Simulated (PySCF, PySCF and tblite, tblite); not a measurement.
# C₄H₈F₂Se: conformers and averaged spectra, part 3 of 4

PySCF and tblite. Atoms count from 0. The steps go on from the part before.

## Step 11: Couplings, conformer 2: B3LYP/6-31G*+pcJ-1

The job: settings as JSON, then the geometry in Å.

```
{"job": {"xc": "B3LYP", "basis": {"default": "6-31G*", "H": "pcJ-1", "F": "pcJ-1"}, "nuclei": ["H", "F", "P", "Si", "B"], "kind": "j"}, "charge": 0, "multiplicity": 1}
F     -2.724125    -0.245738     0.219484
C     -1.905443    -0.055333    -0.846288
F     -1.650506    -1.289763    -1.346031
C     -0.622992     0.644816    -0.430370
C      0.147856    -0.168895     0.607752
C      1.443219     0.504981     1.020725
Se     2.750706     0.683048    -0.453032
H     -2.477357     0.498707    -1.607043
H     -0.009795     0.786086    -1.322975
H     -0.886933     1.624181    -0.027693
H     -0.472834    -0.297721     1.498490
H      0.358228    -1.161111     0.200189
H      1.937681    -0.051111     1.817866
H      1.268321     1.527387     1.360605
H      2.839562    -0.736210    -0.713592
```

What it wrote:

```text
coarse grid: 58432 points
cycle   1  E = -2758.1366692601  dE = -2.015e-01  |g| = 7.448e-01  |ddm| = 3.238e+00
cycle   2  E = -2758.0493065843  dE =  8.736e-02  |g| = 1.085e+00  |ddm| = 1.078e+00
cycle   3  E = -2758.2308218260  dE = -1.815e-01  |g| = 7.565e-02  |ddm| = 6.157e-01
cycle   4  E = -2758.2318342295  dE = -1.012e-03  |g| = 3.228e-02  |ddm| = 9.899e-02
cycle   5  E = -2758.2320741383  dE = -2.399e-04  |g| = 8.042e-03  |ddm| = 3.381e-02
cycle   6  E = -2758.2320868040  dE = -1.267e-05  |g| = 1.105e-03  |ddm| = 7.254e-03
cycle   7  E = -2758.2320870557  dE = -2.518e-07  |g| = 4.799e-04  |ddm| = 1.567e-03
final grid: 124096 points
cycle   8  E = -2758.2321521192  dE =  1.038e-08  |g| = 6.938e-04  |ddm| = 1.883e-03
cycle   9  E = -2758.2321519471  dE =  1.722e-07  |g| = 1.056e-03  |ddm| = 1.680e-03
cycle  10  E = -2758.2321522473  dE = -3.002e-07  |g| = 7.163e-05  |ddm| = 1.029e-03
cycle  11  E = -2758.2321522482  dE = -9.413e-10  |g| = 5.139e-06  |ddm| = 7.055e-05
converged SCF energy = -2758.2321522482

Indirect spin-spin couplings (Hz)
  i      j    bonds     total        FC       PSO       DSO        SD
  0 F    2 F    2    250.107    52.178   113.107    -0.485    85.307
  0 F    7 H    2     63.400    66.826     1.046    -0.873    -3.600
  0 F    8 H    3     34.892    37.028    -0.151    -1.831    -0.154
  0 F    9 H    3      2.585     0.834     1.919     0.096    -0.264
  0 F   10 H    4      0.838     1.093    -1.474     1.415    -0.196
  0 F   11 H    4     -0.470    -0.599     0.577    -0.140    -0.308
  0 F   14 H    6     -0.260    -0.165     0.436    -0.487    -0.043
  2 F    7 H    2     63.293    66.681     1.054    -0.855    -3.588
  2 F    8 H    3      1.974     0.122     1.860     0.240    -0.248
  2 F    9 H    3     30.477    32.724    -0.210    -1.926    -0.110
  2 F   10 H    4     -0.638    -0.684     0.596    -0.242    -0.308
  2 F   11 H    4      1.206     1.358    -1.619     1.667    -0.201
  2 F   12 H    5     -0.240    -0.021     0.410    -0.609    -0.020
  2 F   13 H    5      0.897     1.163     0.631    -0.835    -0.063
  2 F   14 H    6      0.330     0.058    -0.318     0.583     0.007
  7 H    8 H    3      2.143     1.939    -0.050     0.254         -
  7 H    9 H    3      1.729     1.666    -0.002     0.065         -
  7 H   10 H    4     -0.955    -0.518     1.216    -1.653         -
  7 H   11 H    4     -0.886    -0.509     1.192    -1.569         -
  7 H   12 H    5      0.488     0.806     0.931    -1.248         -
  7 H   14 H    6     -0.173    -0.008     0.432    -0.597         -
  8 H    9 H    2    -14.284   -14.406     1.515    -1.393         -
  8 H   10 H    3     13.102    13.711     1.689    -2.298         -
  8 H   11 H    3      3.932     3.515    -0.034     0.451         -
  8 H   12 H    4     -1.023    -0.545     0.982    -1.460         -
  9 H   10 H    3      4.303     4.131     0.004     0.168         -
  9 H   11 H    3     13.037    13.671     1.689    -2.323         -
  9 H   12 H    4     -0.439    -0.188     0.877    -1.128         -
  9 H   13 H    4      0.615    -0.285    -1.134     2.034         -
  9 H   14 H    5     -0.837     0.008     0.655    -1.500         -
 10 H   11 H    2    -14.389   -14.467     1.399    -1.321         -
 10 H   12 H    3      4.346     3.937     0.051     0.357         -
 10 H   13 H    3      3.222     2.911     0.256     0.055         -
 10 H   14 H    4     -0.503    -0.335     0.644    -0.812         -
 11 H   12 H    3      3.648     3.241     0.185     0.222         -
 11 H   13 H    3     14.366    14.941     1.684    -2.259         -
 11 H   14 H    4      1.428    -0.288    -1.222     2.938         -
 12 H   13 H    2    -12.661   -13.162     1.876    -1.376         -
 12 H   14 H    3      3.426     3.121    -0.034     0.340         -
 13 H   14 H    3     11.119    13.603     1.407    -3.892         -
```

It took 52 s on 1 thread of Arm Neoverse V1, shared host; peak memory 1.1 GiB.

In short: HOMO -6.32 eV, LUMO -0.08 eV; dipole 1.13 D.

## Step 12: Couplings, conformer 3: B3LYP/6-31G*+pcJ-1

The job: settings as JSON, then the geometry in Å.

```
{"job": {"xc": "B3LYP", "basis": {"default": "6-31G*", "H": "pcJ-1", "F": "pcJ-1"}, "nuclei": ["H", "F", "P", "Si", "B"], "kind": "j"}, "charge": 0, "multiplicity": 1}
F      2.558183     0.994537     1.243775
C      1.959816     0.567721     0.105384
F      1.965503     1.625330    -0.744098
C      0.542078     0.100987     0.383027
C     -0.117185    -0.448113    -0.878660
C     -1.548845    -0.893835    -0.634575
Se    -2.765112     0.577660    -0.121164
H      2.601659    -0.211765    -0.336196
H      0.583732    -0.661992     1.162208
H     -0.029159     0.952472     0.761641
H     -0.097432     0.319337    -1.656778
H      0.450405    -1.308898    -1.244247
H     -1.606514    -1.602761     0.193293
H     -1.969979    -1.359453    -1.526472
H     -2.531564     1.356762    -1.317305
```

What it wrote:

```text
coarse grid: 58432 points
cycle   1  E = -2758.1361223097  dE = -2.007e-01  |g| = 7.445e-01  |ddm| = 3.240e+00
cycle   2  E = -2758.0506022362  dE =  8.552e-02  |g| = 1.083e+00  |ddm| = 1.085e+00
cycle   3  E = -2758.2303027282  dE = -1.797e-01  |g| = 7.675e-02  |ddm| = 6.126e-01
cycle   4  E = -2758.2313252344  dE = -1.023e-03  |g| = 3.251e-02  |ddm| = 9.617e-02
cycle   5  E = -2758.2315658494  dE = -2.406e-04  |g| = 7.896e-03  |ddm| = 3.362e-02
cycle   6  E = -2758.2315784941  dE = -1.264e-05  |g| = 1.081e-03  |ddm| = 7.737e-03
cycle   7  E = -2758.2315787394  dE = -2.453e-07  |g| = 4.127e-04  |ddm| = 1.553e-03
final grid: 124096 points
cycle   8  E = -2758.2316496593  dE = -7.507e-08  |g| = 5.423e-04  |ddm| = 2.163e-03
cycle   9  E = -2758.2316496261  dE =  3.316e-08  |g| = 7.261e-04  |ddm| = 1.048e-03
cycle  10  E = -2758.2316497099  dE = -8.378e-08  |g| = 6.795e-05  |ddm| = 5.349e-04
cycle  11  E = -2758.2316497107  dE = -8.258e-10  |g| = 8.035e-06  |ddm| = 6.234e-05
converged SCF energy = -2758.2316497107

Indirect spin-spin couplings (Hz)
  i      j    bonds     total        FC       PSO       DSO        SD
  0 F    2 F    2    264.350    52.111   125.071    -0.548    87.717
  0 F    7 H    2     62.360    65.777     1.044    -0.884    -3.577
  0 F    8 H    3      3.716     2.609     1.300     0.223    -0.416
  0 F    9 H    3      7.588     7.786    -0.038     0.201    -0.362
  0 F   10 H    4     -2.687    -1.675     0.213    -1.104    -0.121
  0 F   11 H    4     -1.675    -1.434     0.604    -0.933     0.087
  0 F   12 H    5      0.278     0.207     0.532    -0.445    -0.015
  0 F   13 H    5      3.089     3.124     0.829    -0.956     0.091
  2 F    7 H    2     64.663    68.070     0.980    -0.786    -3.601
  2 F    8 H    3     30.416    32.574    -0.121    -1.927    -0.110
  2 F    9 H    3     13.734    13.520     0.245     0.421    -0.452
  2 F   10 H    4      1.906     1.119    -0.501     1.528    -0.241
  2 F   11 H    4      0.444    -0.374     1.354    -0.295    -0.241
  2 F   12 H    5      1.261     1.377     0.724    -0.806    -0.035
  2 F   14 H    6      0.382     0.055    -0.289     0.611     0.004
  7 H    8 H    3      1.326     1.315     0.130    -0.120         -
  7 H    9 H    3      9.441    10.188     1.752    -2.500         -
  7 H   11 H    4      0.385    -0.194    -1.244     1.822         -
  7 H   13 H    5     -0.166    -0.097     0.490    -0.559         -
  8 H    9 H    2    -14.008   -14.147     1.393    -1.255         -
  8 H   10 H    3     13.936    14.569     1.707    -2.340         -
  8 H   11 H    3      4.313     4.147     0.099     0.067         -
  8 H   12 H    4      0.595    -0.299    -1.109     2.002         -
  8 H   13 H    4     -0.423    -0.176     0.880    -1.127         -
  8 H   14 H    5     -0.817     0.005     0.651    -1.473         -
  9 H   10 H    3      4.232     3.813    -0.033     0.453         -
  9 H   11 H    3     13.278    13.887     1.701    -2.309         -
  9 H   13 H    4     -0.988    -0.516     0.962    -1.433         -
 10 H   11 H    2    -13.844   -13.896     1.548    -1.495         -
 10 H   12 H    3     14.170    14.748     1.711    -2.289         -
 10 H   13 H    3      3.578     3.178     0.220     0.180         -
 10 H   14 H    4      1.439    -0.293    -1.216     2.948         -
 11 H   12 H    3      3.160     2.866     0.325    -0.031         -
 11 H   13 H    3      4.339     3.937     0.098     0.305         -
 11 H   14 H    4     -0.485    -0.318     0.674    -0.842         -
 12 H   13 H    2    -12.658   -13.157     1.890    -1.391         -
 12 H   14 H    3     11.143    13.630     1.412    -3.898         -
 13 H   14 H    3      3.216     2.943    -0.014     0.287         -
```

Run time: 51 s. Hardware: 1 thread of Arm Neoverse V1, shared host; peak memory 1.1 GiB.

In short: HOMO -6.35 eV, LUMO -0.13 eV; dipole 2.88 D.

## Step 13: Couplings, conformer 4: B3LYP/6-31G*+pcJ-1

The job: settings as JSON, then the geometry in Å.

```
{"job": {"xc": "B3LYP", "basis": {"default": "6-31G*", "H": "pcJ-1", "F": "pcJ-1"}, "nuclei": ["H", "F", "P", "Si", "B"], "kind": "j"}, "charge": 0, "multiplicity": 1}
F     -2.174556     1.323018     0.804160
C     -2.093649     0.457504    -0.236295
F     -3.262258    -0.229060    -0.246262
C     -0.917547    -0.488815    -0.063373
C      0.410250     0.263351    -0.134722
C      1.578977    -0.680749     0.088111
Se     3.320707     0.230833    -0.082418
H     -2.048005     1.054239    -1.160661
H     -1.022044    -0.984817     0.904194
H     -0.976838    -1.244755    -0.848205
H      0.509078     0.741791    -1.112129
H      0.420729     1.048320     0.625673
H      1.600779    -1.467935    -0.667806
H      1.543231    -1.142006     1.075891
H      3.106733     1.127073     1.031930
```

What it wrote:

```text
coarse grid: 58432 points
cycle   1  E = -2758.1374397475  dE = -2.056e-01  |g| = 7.434e-01  |ddm| = 3.248e+00
cycle   2  E = -2758.0526425087  dE =  8.480e-02  |g| = 1.081e+00  |ddm| = 1.069e+00
cycle   3  E = -2758.2310562001  dE = -1.784e-01  |g| = 7.741e-02  |ddm| = 6.038e-01
cycle   4  E = -2758.2321411791  dE = -1.085e-03  |g| = 3.205e-02  |ddm| = 1.001e-01
cycle   5  E = -2758.2323761823  dE = -2.350e-04  |g| = 7.746e-03  |ddm| = 3.268e-02
cycle   6  E = -2758.2323881995  dE = -1.202e-05  |g| = 1.327e-03  |ddm| = 7.709e-03
cycle   7  E = -2758.2323886189  dE = -4.194e-07  |g| = 4.779e-04  |ddm| = 2.190e-03
final grid: 124096 points
cycle   8  E = -2758.2325176105  dE = -8.810e-08  |g| = 5.975e-04  |ddm| = 2.073e-03
cycle   9  E = -2758.2325175734  dE =  3.711e-08  |g| = 7.803e-04  |ddm| = 1.145e-03
cycle  10  E = -2758.2325176652  dE = -9.181e-08  |g| = 7.890e-05  |ddm| = 6.050e-04
cycle  11  E = -2758.2325176662  dE = -1.020e-09  |g| = 6.716e-06  |ddm| = 6.342e-05
cycle  12  E = -2758.2325176662  dE = -7.276e-12  |g| = 3.475e-06  |ddm| = 7.462e-06
converged SCF energy = -2758.2325176662

Indirect spin-spin couplings (Hz)
  i      j    bonds     total        FC       PSO       DSO        SD
  0 F    2 F    2    264.169    52.819   124.171    -0.589    87.768
  0 F    7 H    2     63.857    67.310     0.956    -0.828    -3.581
  0 F    8 H    3     13.327    13.214     0.324     0.202    -0.413
  0 F    9 H    3     29.928    32.149    -0.117    -1.996    -0.109
  0 F   10 H    4      0.534    -0.329     1.348    -0.244    -0.240
  0 F   11 H    4      1.897     1.113    -0.441     1.463    -0.237
  0 F   12 H    5      1.318     1.372     0.737    -0.756    -0.035
  0 F   13 H    5      0.181     0.155     0.236    -0.149    -0.061
  0 F   14 H    6      0.384     0.058     0.004     0.324    -0.002
  2 F    7 H    2     61.787    65.245     1.021    -0.917    -3.563
  2 F    8 H    3      6.751     7.078     0.013    -0.005    -0.334
  2 F    9 H    3      3.944     2.919     1.295     0.161    -0.432
  2 F   10 H    4     -1.678    -1.499     0.598    -0.872     0.095
  2 F   11 H    4     -2.665    -1.664     0.233    -1.123    -0.111
  2 F   12 H    5      0.185     0.098     0.521    -0.417    -0.016
  7 H    8 H    3      8.780     9.680     1.783    -2.683         -
  7 H    9 H    3      1.197     1.232     0.154    -0.190         -
  7 H   10 H    4      0.463    -0.207    -1.273     1.942         -
  8 H    9 H    2    -13.779   -13.602     1.489    -1.666         -
  8 H   10 H    3     13.745    14.420     1.720    -2.395         -
  8 H   11 H    3      4.017     3.826     0.050     0.141         -
  8 H   13 H    4      0.564    -0.234    -1.117     1.915         -
  9 H   10 H    3      4.367     4.145     0.090     0.132         -
  9 H   11 H    3     14.210    14.890     1.719    -2.399         -
  9 H   12 H    4      0.529    -0.262    -1.045     1.836         -
  9 H   14 H    5     -0.386     0.084     0.581    -1.051         -
 10 H   11 H    2    -12.964   -13.193     1.502    -1.274         -
 10 H   12 H    3      4.562     4.091     0.212     0.260         -
 10 H   13 H    3     13.359    13.943     1.757    -2.341         -
 10 H   14 H    4     -0.384    -0.185     0.156    -0.354         -
 11 H   12 H    3     14.337    14.913     1.720    -2.297         -
 11 H   13 H    3      5.108     4.647     0.133     0.327         -
 11 H   14 H    4      1.338    -0.258    -1.112     2.708         -
 12 H   13 H    2    -12.097   -12.622     1.834    -1.310         -
 12 H   14 H    3     11.228    13.727     1.429    -3.928         -
 13 H   14 H    3      4.064     3.665    -0.071     0.470         -
```

Wall time 52 s (1 thread of Arm Neoverse V1, shared host); peak memory 1.1 GiB.

Key values: HOMO -6.33 eV, LUMO -0.15 eV; dipole 1.00 D.

## Step 14: Couplings, conformer 5: B3LYP/6-31G*+pcJ-1

The job: settings as JSON, then the geometry in Å.

```
{"job": {"xc": "B3LYP", "basis": {"default": "6-31G*", "H": "pcJ-1", "F": "pcJ-1"}, "nuclei": ["H", "F", "P", "Si", "B"], "kind": "j"}, "charge": 0, "multiplicity": 1}
F     -2.165128     0.563350    -2.027477
C     -1.866741    -0.029891    -0.845882
F     -2.607049     0.610892     0.093359
C     -0.383890     0.092667    -0.543314
C     -0.023448    -0.624247     0.754362
C      1.443568    -0.468431     1.117516
Se     2.682092    -1.377134    -0.129694
H     -2.222244    -1.070949    -0.894002
H      0.162956    -0.340563    -1.383892
H     -0.137498     1.154604    -0.472999
H     -0.622692    -0.212249     1.570586
H     -0.264950    -1.685996     0.662664
H      1.646335    -0.933418     2.083759
H      1.742169     0.579053     1.161628
H      2.612106    -0.373134    -1.168528
```

What it wrote:

```text
coarse grid: 58432 points
cycle   1  E = -2758.1371814351  dE = -2.039e-01  |g| = 7.438e-01  |ddm| = 3.242e+00
cycle   2  E = -2758.0525670852  dE =  8.461e-02  |g| = 1.080e+00  |ddm| = 1.072e+00
cycle   3  E = -2758.2308310013  dE = -1.783e-01  |g| = 7.829e-02  |ddm| = 6.050e-01
cycle   4  E = -2758.2319314651  dE = -1.100e-03  |g| = 3.280e-02  |ddm| = 1.019e-01
cycle   5  E = -2758.2321786252  dE = -2.472e-04  |g| = 7.805e-03  |ddm| = 3.347e-02
cycle   6  E = -2758.2321900566  dE = -1.143e-05  |g| = 1.356e-03  |ddm| = 7.408e-03
cycle   7  E = -2758.2321904888  dE = -4.323e-07  |g| = 4.754e-04  |ddm| = 1.898e-03
final grid: 124096 points
cycle   8  E = -2758.2321739656  dE = -5.642e-08  |g| = 6.188e-04  |ddm| = 2.114e-03
cycle   9  E = -2758.2321738853  dE =  8.036e-08  |g| = 9.141e-04  |ddm| = 1.164e-03
cycle  10  E = -2758.2321740380  dE = -1.527e-07  |g| = 7.536e-05  |ddm| = 6.709e-04
cycle  11  E = -2758.2321740390  dE = -1.010e-09  |g| = 7.323e-06  |ddm| = 7.344e-05
cycle  12  E = -2758.2321740390  dE = -1.501e-11  |g| = 2.797e-06  |ddm| = 1.166e-05
converged SCF energy = -2758.2321740390

Indirect spin-spin couplings (Hz)
  i      j    bonds     total        FC       PSO       DSO        SD
  0 F    2 F    2    263.814    52.709   123.805    -0.566    87.866
  0 F    7 H    2     61.622    65.039     1.022    -0.880    -3.558
  0 F    8 H    3      3.992     2.776     1.310     0.335    -0.429
  0 F    9 H    3      7.087     7.386    -0.045     0.094    -0.348
  0 F   10 H    4     -2.685    -1.623     0.231    -1.172    -0.122
  0 F   11 H    4     -1.688    -1.484     0.579    -0.870     0.087
  0 F   12 H    5      2.722     2.785     0.803    -0.957     0.091
  0 F   14 H    6      0.503     0.055     0.119     0.370    -0.041
  2 F    7 H    2     64.004    67.446     0.945    -0.808    -3.579
  2 F    8 H    3     31.525    33.666    -0.153    -1.852    -0.136
  2 F    9 H    3     12.940    12.741     0.358     0.225    -0.385
  2 F   10 H    4      1.911     1.227    -0.447     1.376    -0.244
  2 F   11 H    4      0.506    -0.359     1.329    -0.223    -0.242
  2 F   14 H    6      0.347     0.168     0.460    -0.329     0.047
  7 H    8 H    3      1.508     1.356     0.064     0.088         -
  7 H    9 H    3      8.740     9.588     1.765    -2.613         -
  7 H   11 H    4      0.490    -0.201    -1.284     1.976         -
  7 H   12 H    5     -0.180    -0.070     0.529    -0.639         -
  8 H    9 H    2    -13.271   -13.372     1.405    -1.304         -
  8 H   10 H    3     14.108    14.730     1.700    -2.323         -
  8 H   11 H    3      4.442     4.012     0.006     0.424         -
  8 H   12 H    4     -0.982    -0.517     0.973    -1.438         -
  8 H   14 H    5      1.937    -0.252    -1.719     3.908         -
  9 H   10 H    3      3.995     3.844     0.053     0.099         -
  9 H   11 H    3     13.398    14.030     1.709    -2.341         -
  9 H   12 H    4     -0.466    -0.218     0.849    -1.097         -
  9 H   13 H    4      0.652    -0.242    -1.202     2.096         -
  9 H   14 H    5      1.171     0.018    -0.616     1.769         -
 10 H   11 H    2    -13.913   -13.953     1.561    -1.521         -
 10 H   12 H    3      4.980     4.556     0.058     0.367         -
 10 H   13 H    3      2.595     2.296     0.277     0.022         -
 10 H   14 H    4     -1.371    -0.848     0.789    -1.312         -
 11 H   12 H    3      3.698     3.251     0.228     0.220         -
 11 H   13 H    3     13.670    14.256     1.752    -2.337         -
 11 H   14 H    4     -0.989    -0.207     0.417    -1.198         -
 12 H   13 H    2    -13.245   -13.741     1.881    -1.385         -
 12 H   14 H    3     10.610    13.077     1.362    -3.829         -
 13 H   14 H    3      7.144     6.368    -0.326     1.103         -
```

Wall time 53 s (1 thread of Arm Neoverse V1, shared host); peak memory 1.1 GiB.

Key values: HOMO -6.43 eV, LUMO -0.16 eV; dipole 1.35 D.

(Part 3 of 4 ends here.)
